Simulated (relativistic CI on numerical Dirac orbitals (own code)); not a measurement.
# Ions with 68 electrons, Fl⁴⁶⁺ to Og⁵⁰⁺: levels along an isoelectronic sequence

Aim: follow the lowest levels of 68-electron ions as the nuclear charge grows, with one list of configurations.

Method: Dirac-Coulomb-Breit CI, KLI orbitals optimised for each configuration, model QED (radiative potential, 1s self-energy scaled to tabulated hydrogen-like ionisation energies). Code: relativistic CI on numerical Dirac orbitals (own code) version 4.

## (1) The atom as given

```
electrons      : 68
ions           : Fl⁴⁶⁺, Mc⁴⁷⁺, Lv⁴⁸⁺, Ts⁴⁹⁺, Og⁵⁰⁺
configurations : [Xe] 4f14; [Xe] 4f13 6s; [Kr] 4d10 4f14 5s2 5p5 5d; [Kr] 4d10 4f14 5s 5p6 5d; [Kr] 4d10 4f14 5s2 5p5 5f; [Xe] 4f12 6s2; [Kr] 4d10 4f14 5s2 5p5 6s
```

## (2) Fl⁴⁶⁺ (Z = 114)

Settings of the run:

```ini
atom Fl  Z=114  charge=46  electrons=68
nucleus A=290  rms_radius_fm=6.1036
hamiltonian dirac-coulomb  breit=on  qed=on  c_scale=1
orbitals kli  potential=per-configuration
slater_scale 1
correlation none
mixing on
configurations
  [Xe] 4f14
  [Xe] 4f13 6s
  [Kr] 4d10 4f14 5s2 5p5 5d
  [Kr] 4d10 4f14 5s 5p6 5d
  [Kr] 4d10 4f14 5s2 5p5 5f
  [Xe] 4f12 6s2
  [Kr] 4d10 4f14 5s2 5p5 6s
end
```

Started as:

```
$ python run_levels.py task.json out
```

One command runs all members of the session, one after another, from task.json.

Main fields of the result record, rounded:

```text
{
  "status": "converged",
  "levels [i, E_cm, J2, conf, term, w_term, jj, w_jj, g, tau_s]": [
    [0, 0, 0, "4f14 5s2 5p6", "1S", 1, "closed", 1, "-", "-"],
    [1, 1351847.8, 0, "4f14 5s2 5p5 5d", "3P*", 1, "5p3/2^3 5d3/2", 1, "-", "-"],
    [2, 1396035.1, 2, "4f14 5s2 5p5 5d", "3P*", 0.653, "5p3/2^3 5d3/2", 0.9754, 1.156, 3.351e-11],
    [3, 1410861.5, 6, "4f14 5s2 5p5 5d", "3F*", 0.5476, "5p3/2^3 5d3/2", 0.9994, 1.065, 0.009154],
    [4, 1419784.6, 4, "4f14 5s2 5p5 5d", "3D*", 0.5372, "5p3/2^3 5d3/2", 0.9989, 1.069, 0.006747],
    [5, 1765071.6, 8, "4f14 5s2 5p5 5d", "3F*", 1, "5p3/2^3 5d5/2", 1, 1.245, 2.052e-06],
    [6, 1781992.7, 4, "4f14 5s2 5p5 5d", "1D*", 0.4733, "5p3/2^3 5d5/2", 0.9988, 1.202, 1.503e-06],
    [7, 1821071, 6, "4f14 5s2 5p5 5d", "3D*", 0.7006, "5p3/2^3 5d5/2", 0.9995, 1.23, 1.436e-06],
    [8, 1962180.6, 2, "4f14 5s2 5p5 5d", "1P*", 0.5813, "5p3/2^3 5d5/2", 0.9703, 0.9941, 3.587e-13],
    [9, 3550199.4, 2, "4f14 5s2 5p5 5f", "3D", 0.9924, "5p3/2^3 5f5/2", 0.9924, 0.4953, 5.722e-13],
    [10, 3592191.6, 4, "4f14 5s2 5p5 5f", "3D", 0.6245, "5p3/2^3 5f5/2", 0.9052, 0.9776, 5.368e-13],
    [11, 3597942.3, 8, "4f14 5s2 5p5 5f", "3G", 0.5531, "5p3/2^3 5f5/2", 0.9989, 1.034, 4.818e-13],
    [12, 3617944.3, 6, "4f14 5s2 5p5 5f", "3F", 0.5245, "5p3/2^3 5f5/2", 0.9943, 1.002, 4.764e-13],
    [13, 3683582.5, 10, "4f14 5s2 5p5 5f", "3G", 1, "5p3/2^3 5f7/2", 1, 1.196, 6.662e-13],
    [14, 3704172.9, 6, "4f14 5s2 5p5 5f", "1F", 0.4625, "5p3/2^3 5f7/2", 0.9922, 1.13, 7.031e-13],
    [15, 3732984.8, 8, "4f14 5s2 5p5 5f", "3F", 0.6996, "5p3/2^3 5f7/2", 0.9989, 1.173, 6.669e-13],
    [16, 3758939.6, 4, "4f14 5s2 5p5 5f", "1D", 0.6424, "5p3/2^3 5f7/2", 0.9059, 0.9604, 7.629e-13],
    [17, 3774821.2, 4, "4f14 5s2 5p5 5d", "3F*", 0.739, "5p1/2 5p3/2^4 5d3/2", 0.9999, 0.762, 2.911e-09],
    [18, 3896930.6, 2, "4f14 5s2 5p5 5d", "3D*", 0.4588, "5p1/2 5p3/2^4 5d3/2", 0.9942, 0.8355, 9.031e-14],
    [19, 4160113.1, 4, "4f14 5s2 5p5 5d", "3P*", 0.4639, "5p1/2 5p3/2^4 5d5/2", 0.9986, 1.28, 2.776e-09],
    "... 20 more rows left out ..."
  ],
  "lines, the strongest and those to the lowest levels [upper, lower, type, S_au, A_per_s, branching]": [
    [6, 0, "M2", 0.0001466, 5.901e+04, 0.08871],
    [6, 2, "M1", 1.264, 3.922e+05, 0.5895],
    [17, 1, "E2", 0.008607, 1.61e+07, 0.04687],
    [17, 2, "E2", 0.02228, 3.801e+07, 0.1106],
    [17, 2, "M1", 0.1303, 9.465e+06, 0.02755],
    [18, 0, "E1", 0.277, 1.107e+13, 1],
    [22, 0, "E1", 0.1171, 6.947e+12, 0.9998],
    [24, 3, "E1", 0.3969, 6.513e+12, 0.6612],
    [25, 5, "E1", 0.5077, 5.922e+12, 0.6165],
    [26, 6, "E1", 0.2256, 3.805e+12, 0.4002]
  ],
  "n_levels_all": 50,
  "total_energy [Ha]": -48427.618556,
  "configurations [conf, odd, states, E_av_cm, breit_Ha, qed_Ha, corr_Ha]": [
    ["4f14 5s2 5p6", 0, 1, 2.9738, 85, 60.75, "-"],
    ["4f13 5s2 5p6 6s", 1, 28, 1.07169e+07, 85.01, 60.81, "-"],
    ["4f14 5s2 5p5 5d", 1, 60, 2.44268e+06, 84.93, 60.73, "-"],
    ["4f14 5s 5p6 5d", 0, 20, 5.06354e+06, 84.93, 60.66, "-"],
    ["4f14 5s2 5p5 5f", 0, 84, 4.45927e+06, 84.89, 60.73, "-"],
    ["4f12 5s2 5p6 6s2", 0, 91, 2.17267e+07, 85.03, 60.86, "-"],
    ["4f14 5s2 5p5 6s", 1, 12, 5.22821e+06, 84.94, 60.77, "-"]
  ]
}
```

It took 0.86 s on 1 thread of AMD EPYC 7R43 (Zen 3), shared host.

## (3) Mc⁴⁷⁺ (Z = 115)

Settings: those of step 2 with these lines changed.

```diff
@@ -1,2 +1,2 @@
-atom Fl  Z=114  charge=46  electrons=68
+atom Mc  Z=115  charge=47  electrons=68
 nucleus A=290  rms_radius_fm=6.1036
```

Results of the run:

```text
{
  "status": "converged",
  "levels [i, E_cm, J2, conf, term, w_term, jj, w_jj, g, tau_s]": [
    [0, 0, 0, "4f14 5s2 5p6", "1S", 1, "closed", 1, "-", "-"],
    [1, 1378784.9, 0, "4f14 5s2 5p5 5d", "3P*", 1, "5p3/2^3 5d3/2", 1, "-", "-"],
    [2, 1423976.6, 2, "4f14 5s2 5p5 5d", "3P*", 0.65, "5p3/2^3 5d3/2", 0.9766, 1.153, 3.111e-11],
    [3, 1438664.5, 6, "4f14 5s2 5p5 5d", "3F*", 0.547, "5p3/2^3 5d3/2", 0.9995, 1.065, 0.008728],
    [4, 1447741.5, 4, "4f14 5s2 5p5 5d", "3D*", 0.5372, "5p3/2^3 5d3/2", 0.999, 1.069, 0.006734],
    [5, 1813253.5, 8, "4f14 5s2 5p5 5d", "3F*", 1, "5p3/2^3 5d5/2", 1, 1.245, 1.738e-06],
    [6, 1830448, 4, "4f14 5s2 5p5 5d", "1D*", 0.4732, "5p3/2^3 5d5/2", 0.9989, 1.202, 1.291e-06],
    [7, 1870072.5, 6, "4f14 5s2 5p5 5d", "3D*", 0.701, "5p3/2^3 5d5/2", 0.9996, 1.23, 1.232e-06],
    [8, 2013400.2, 2, "4f14 5s2 5p5 5d", "1P*", 0.584, "5p3/2^3 5d5/2", 0.972, 0.997, 3.408e-13],
    [9, 3633210.4, 2, "4f14 5s2 5p5 5f", "3D", 0.9935, "5p3/2^3 5f5/2", 0.9935, 0.4952, 5.414e-13],
    [10, 3675962.9, 4, "4f14 5s2 5p5 5f", "3D", 0.6184, "5p3/2^3 5f5/2", 0.911, 0.9745, 5.107e-13],
    [11, 3680926.8, 8, "4f14 5s2 5p5 5f", "3G", 0.5524, "5p3/2^3 5f5/2", 0.999, 1.034, 4.625e-13],
    [12, 3701319, 6, "4f14 5s2 5p5 5f", "3F", 0.5228, "5p3/2^3 5f5/2", 0.995, 1.001, 4.571e-13],
    [13, 3772617.3, 10, "4f14 5s2 5p5 5f", "3G", 1, "5p3/2^3 5f7/2", 1, 1.196, 6.463e-13],
    "... 26 more rows left out ..."
  ],
  "n_levels_all": 50,
  "total_energy [Ha]": -49589.313914,
  "configurations [conf, odd, states, E_av_cm, breit_Ha, qed_Ha, corr_Ha]": [
    ["4f14 5s2 5p6", 0, 1, 3.01278, 88.1, 62.67, "-"],
    ["4f13 5s2 5p6 6s", 1, 28, 1.10707e+07, 88.11, 62.73, "-"],
    ["4f14 5s2 5p5 5d", 1, 60, 2.53392e+06, 88.02, 62.65, "-"],
    ["4f14 5s 5p6 5d", 0, 20, 5.27565e+06, 88.02, 62.57, "-"],
    ["4f14 5s2 5p5 5f", 0, 84, 4.59687e+06, 87.98, 62.64, "-"],
    ["4f12 5s2 5p6 6s2", 0, 91, 2.24376e+07, 88.12, 62.78, "-"],
    ["4f14 5s2 5p5 6s", 1, 12, 5.39289e+06, 88.03, 62.69, "-"]
  ]
}
```

Wall time 0.84 s (1 thread of AMD EPYC 7R43 (Zen 3), shared host).

## (4) Lv⁴⁸⁺ (Z = 116)

Settings: those of step 3 with these lines changed.

```diff
@@ -1,3 +1,3 @@
-atom Mc  Z=115  charge=47  electrons=68
-nucleus A=290  rms_radius_fm=6.1036
+atom Lv  Z=116  charge=48  electrons=68
+nucleus A=293  rms_radius_fm=6.1226
 hamiltonian dirac-coulomb  breit=on  qed=on  c_scale=1
```

Results of the run:

```text
{
  "status": "converged",
  "levels [i, E_cm, J2, conf, term, w_term, jj, w_jj, g, tau_s]": [
    [0, 0, 0, "4f14 5s2 5p6", "1S", 1, "closed", 1, "-", "-"],
    [1, 1405801.5, 0, "4f14 5s2 5p5 5d", "3P*", 1, "5p3/2^3 5d3/2", 1, "-", "-"],
    [2, 1451997.2, 2, "4f14 5s2 5p5 5d", "3P*", 0.6471, "5p3/2^3 5d3/2", 0.9778, 1.151, 2.897e-11],
    [3, 1466544.9, 6, "4f14 5s2 5p5 5d", "3F*", 0.5464, "5p3/2^3 5d3/2", 0.9995, 1.064, 0.008331],
    [4, 1475776.4, 4, "4f14 5s2 5p5 5d", "3D*", 0.5371, "5p3/2^3 5d3/2", 0.9991, 1.068, 0.006721],
    [5, 1862323.2, 8, "4f14 5s2 5p5 5d", "3F*", 1, "5p3/2^3 5d5/2", 1, 1.245, 1.475e-06],
    [6, 1879790.8, 4, "4f14 5s2 5p5 5d", "1D*", 0.4731, "5p3/2^3 5d5/2", 0.9989, 1.202, 1.11e-06],
    [7, 1919961.2, 6, "4f14 5s2 5p5 5d", "3D*", 0.7014, "5p3/2^3 5d5/2", 0.9996, 1.23, 1.059e-06],
    [8, 2065490.5, 2, "4f14 5s2 5p5 5d", "1P*", 0.5866, "5p3/2^3 5d5/2", 0.9736, 0.9998, 3.24e-13],
    [9, 3717018.4, 2, "4f14 5s2 5p5 5f", "3D", 0.9944, "5p3/2^3 5f5/2", 0.9944, 0.495, 5.131e-13],
    [10, 3760544, 4, "4f14 5s2 5p5 5f", "3D", 0.6124, "5p3/2^3 5f5/2", 0.9165, 0.9714, 4.864e-13],
    [11, 3764754.8, 8, "4f14 5s2 5p5 5f", "3G", 0.5518, "5p3/2^3 5f5/2", 0.999, 1.034, 4.442e-13],
    [12, 3785533.3, 6, "4f14 5s2 5p5 5f", "3F", 0.5213, "5p3/2^3 5f5/2", 0.9956, 1, 4.387e-13],
    [13, 3862762.3, 10, "4f14 5s2 5p5 5f", "3G", 1, "5p3/2^3 5f7/2", 1, 1.195, 6.273e-13],
    "... 26 more rows left out ..."
  ],
  "n_levels_all": 50,
  "total_energy [Ha]": -50774.293284,
  "configurations [conf, odd, states, E_av_cm, breit_Ha, qed_Ha, corr_Ha]": [
    ["4f14 5s2 5p6", 0, 1, 3.05402, 91.3, 64.57, "-"],
    ["4f13 5s2 5p6 6s", 1, 28, 1.14269e+07, 91.31, 64.63, "-"],
    ["4f14 5s2 5p5 5d", 1, 60, 2.62871e+06, 91.22, 64.55, "-"],
    ["4f14 5s 5p6 5d", 0, 20, 5.49644e+06, 91.22, 64.48, "-"],
    ["4f14 5s2 5p5 5f", 0, 84, 4.73844e+06, 91.18, 64.55, "-"],
    ["4f12 5s2 5p6 6s2", 0, 91, 2.31535e+07, 91.33, 64.69, "-"],
    ["4f14 5s2 5p5 6s", 1, 12, 5.5596e+06, 91.23, 64.59, "-"]
  ]
}
```

It took 0.83 s on 1 thread of AMD EPYC 7R43 (Zen 3), shared host.

## (5) Ts⁴⁹⁺ (Z = 117)

Settings: those of step 4 with these lines changed.

```diff
@@ -1,3 +1,3 @@
-atom Lv  Z=116  charge=48  electrons=68
-nucleus A=293  rms_radius_fm=6.1226
+atom Ts  Z=117  charge=49  electrons=68
+nucleus A=294  rms_radius_fm=6.1289
 hamiltonian dirac-coulomb  breit=on  qed=on  c_scale=1
```

Results of the run:

```text
{
  "status": "converged",
  "levels [i, E_cm, J2, conf, term, w_term, jj, w_jj, g, tau_s]": [
    [0, 0, 0, "4f14 5s2 5p6", "1S", 1, "closed", 1, "-", "-"],
    [1, 1432893.2, 0, "4f14 5s2 5p5 5d", "3P*", 1, "5p3/2^3 5d3/2", 1, "-", "-"],
    [2, 1480092.2, 2, "4f14 5s2 5p5 5d", "3P*", 0.6442, "5p3/2^3 5d3/2", 0.9789, 1.148, 2.704e-11],
    [3, 1494498.4, 6, "4f14 5s2 5p5 5d", "3F*", 0.5458, "5p3/2^3 5d3/2", 0.9995, 1.064, 0.00796],
    [4, 1503885, 4, "4f14 5s2 5p5 5d", "3D*", 0.5371, "5p3/2^3 5d3/2", 0.9992, 1.068, 0.006708],
    [5, 1912293.4, 8, "4f14 5s2 5p5 5d", "3F*", 1, "5p3/2^3 5d5/2", 1, 1.245, 1.256e-06],
    [6, 1930033.8, 4, "4f14 5s2 5p5 5d", "1D*", 0.473, "5p3/2^3 5d5/2", 0.999, 1.202, 9.564e-07],
    [7, 1970750.1, 6, "4f14 5s2 5p5 5d", "3D*", 0.7017, "5p3/2^3 5d5/2", 0.9996, 1.23, 9.125e-07],
    [8, 2118464.9, 2, "4f14 5s2 5p5 5d", "1P*", 0.5889, "5p3/2^3 5d5/2", 0.9751, 1.003, 3.082e-13],
    [9, 3801642.4, 2, "4f14 5s2 5p5 5f", "3D", 0.9952, "5p3/2^3 5f5/2", 0.9952, 0.4949, 4.871e-13],
    [10, 3845950.1, 4, "4f14 5s2 5p5 5f", "3D", 0.6066, "5p3/2^3 5f5/2", 0.9215, 0.9685, 4.637e-13],
    [11, 3849435.8, 8, "4f14 5s2 5p5 5f", "3G", 0.5511, "5p3/2^3 5f5/2", 0.9991, 1.033, 4.267e-13],
    [12, 3870597.1, 6, "4f14 5s2 5p5 5f", "3F", 0.5199, "5p3/2^3 5f5/2", 0.9961, 0.9995, 4.213e-13],
    [13, 3954032.2, 10, "4f14 5s2 5p5 5f", "3G", 1, "5p3/2^3 5f7/2", 1, 1.195, 6.091e-13],
    "... 26 more rows left out ..."
  ],
  "n_levels_all": 50,
  "total_energy [Ha]": -51984.717304,
  "configurations [conf, odd, states, E_av_cm, breit_Ha, qed_Ha, corr_Ha]": [
    ["4f14 5s2 5p6", 0, 1, 3.09799, 94.62, 66.47, "-"],
    ["4f13 5s2 5p6 6s", 1, 28, 1.17852e+07, 94.64, 66.53, "-"],
    ["4f14 5s2 5p5 5d", 1, 60, 2.72728e+06, 94.54, 66.44, "-"],
    ["4f14 5s 5p6 5d", 0, 20, 5.72695e+06, 94.53, 66.37, "-"],
    ["4f14 5s2 5p5 5f", 0, 84, 4.88425e+06, 94.5, 66.44, "-"],
    ["4f12 5s2 5p6 6s2", 0, 91, 2.38732e+07, 94.65, 66.6, "-"],
    ["4f14 5s2 5p5 6s", 1, 12, 5.72809e+06, 94.55, 66.49, "-"]
  ]
}
```

Run time: 0.84 s. Hardware: 1 thread of AMD EPYC 7R43 (Zen 3), shared host.

## (6) Og⁵⁰⁺ (Z = 118)

Settings: those of step 5 with these lines changed.

```diff
@@ -1,3 +1,3 @@
-atom Ts  Z=117  charge=49  electrons=68
-nucleus A=294  rms_radius_fm=6.1289
+atom Og  Z=118  charge=50  electrons=68
+nucleus A=295  rms_radius_fm=6.1352
 hamiltonian dirac-coulomb  breit=on  qed=on  c_scale=1
```

Results of the run:

```text
{
  "status": "converged",
  "levels [i, E_cm, J2, conf, term, w_term, jj, w_jj, g, tau_s]": [
    [0, 0, 0, "4f14 5s2 5p6", "1S", 1, "closed", 1, "-", "-"],
    [1, 1460062.4, 0, "4f14 5s2 5p5 5d", "3P*", 1, "5p3/2^3 5d3/2", 1, "-", "-"],
    [2, 1508263.7, 2, "4f14 5s2 5p5 5d", "3P*", 0.6415, "5p3/2^3 5d3/2", 0.98, 1.146, 2.53e-11],
    [3, 1522527.5, 6, "4f14 5s2 5p5 5d", "3F*", 0.5452, "5p3/2^3 5d3/2", 0.9996, 1.064, 0.007613],
    [4, 1532069.7, 4, "4f14 5s2 5p5 5d", "3D*", 0.5371, "5p3/2^3 5d3/2", 0.9992, 1.067, 0.006694],
    [5, 1963187.3, 8, "4f14 5s2 5p5 5d", "3F*", 1, "5p3/2^3 5d5/2", 1, 1.245, 1.072e-06],
    [6, 1981200.2, 4, "4f14 5s2 5p5 5d", "1D*", 0.473, "5p3/2^3 5d5/2", 0.9991, 1.202, 8.256e-07],
    [7, 2022462.2, 6, "4f14 5s2 5p5 5d", "3D*", 0.7021, "5p3/2^3 5d5/2", 0.9996, 1.23, 7.876e-07],
    [8, 2172347.1, 2, "4f14 5s2 5p5 5d", "1P*", 0.5911, "5p3/2^3 5d5/2", 0.9766, 1.005, 2.933e-13],
    [9, 3887111.4, 2, "4f14 5s2 5p5 5f", "3D", 0.9958, "5p3/2^3 5f5/2", 0.9958, 0.4948, 4.629e-13],
    [10, 3932209.6, 4, "4f14 5s2 5p5 5f", "3D", 0.6008, "5p3/2^3 5f5/2", 0.9263, 0.9657, 4.425e-13],
    [11, 3934996.3, 8, "4f14 5s2 5p5 5f", "3G", 0.5505, "5p3/2^3 5f5/2", 0.9992, 1.033, 4.1e-13],
    [12, 3956537.7, 6, "4f14 5s2 5p5 5f", "3F", 0.5186, "5p3/2^3 5f5/2", 0.9966, 0.9988, 4.046e-13],
    [13, 4046460.1, 10, "4f14 5s2 5p5 5f", "3G", 1, "5p3/2^3 5f7/2", 1, 1.195, 5.916e-13],
    "... 26 more rows left out ..."
  ],
  "n_levels_all": 50,
  "total_energy [Ha]": -53220.962993,
  "configurations [conf, odd, states, E_av_cm, breit_Ha, qed_Ha, corr_Ha]": [
    ["4f14 5s2 5p6", 0, 1, 3.14469, 98.07, 68.34, "-"],
    ["4f13 5s2 5p6 6s", 1, 28, 1.21452e+07, 98.08, 68.41, "-"],
    ["4f14 5s2 5p5 5d", 1, 60, 2.82985e+06, 97.98, 68.32, "-"],
    ["4f14 5s 5p6 5d", 0, 20, 5.96743e+06, 97.97, 68.24, "-"],
    ["4f14 5s2 5p5 5f", 0, 84, 5.0345e+06, 97.94, 68.31, "-"],
    ["4f12 5s2 5p6 6s2", 0, 91, 2.45964e+07, 98.1, 68.47, "-"],
    ["4f14 5s2 5p5 6s", 1, 12, 5.89844e+06, 97.99, 68.36, "-"]
  ]
}
```

Run time: 0.86 s. Hardware: 1 thread of AMD EPYC 7R43 (Zen 3), shared host.

## (7) The sequence in one table

| ion | lowest level | LS (%) | jj (%) | excitation 1 (eV) | excitation 2 (eV) | excitation 3 (eV) |
| --- | --- | --- | --- | --- | --- | --- |
| Fl⁴⁶⁺ | 5p6 1S0 | 100 | 100 | 167.61 | 173.09 | 174.92 |
| Mc⁴⁷⁺ | 5p6 1S0 | 100 | 100 | 170.95 | 176.55 | 178.37 |
| Lv⁴⁸⁺ | 5p6 1S0 | 100 | 100 | 174.30 | 180.02 | 181.83 |
| Ts⁴⁹⁺ | 5p6 1S0 | 100 | 100 | 177.66 | 183.51 | 185.29 |
| Og⁵⁰⁺ | 5p6 1S0 | 100 | 100 | 181.02 | 187.00 | 188.77 |

Levels followed by label (eV):

| Z | 5p6 1S0 | 5p5 5d 3P°0 | 5p5 5d [5p3/2^3 5d3/2] J=1° | 5p5 5d 3F°4 | 5p5 5d [5p3/2^3 5d5/2] J=3° | 5p5 5d [5p3/2^3 5d5/2] J=1° |
| --- | --- | --- | --- | --- | --- | --- |
| 114 | 0.00 | 167.61 | 173.09 | 218.84 | 225.78 | 243.28 |
| 115 | 0.00 | 170.95 | 176.55 | 224.81 | 231.86 | 249.63 |
| 116 | 0.00 | 174.30 | 180.02 | 230.90 | 238.04 | 256.09 |
| 117 | 0.00 | 177.66 | 183.51 | 237.09 | 244.34 | 262.66 |
| 118 | 0.00 | 181.02 | 187.00 | 243.40 | 250.75 | 269.34 |

## (8) Results

| quantity | value |
| --- | --- |
| lowest level, first ion | 5p6 1S0 |
| lowest level, last ion | 5p6 1S0 |
| changes of the lowest level | none |
| mean jj purity of the low levels | 100 % |

The lowest level stays 5p6 1S0 throughout. Only the listed configurations are in the model, so lower levels can be missing.
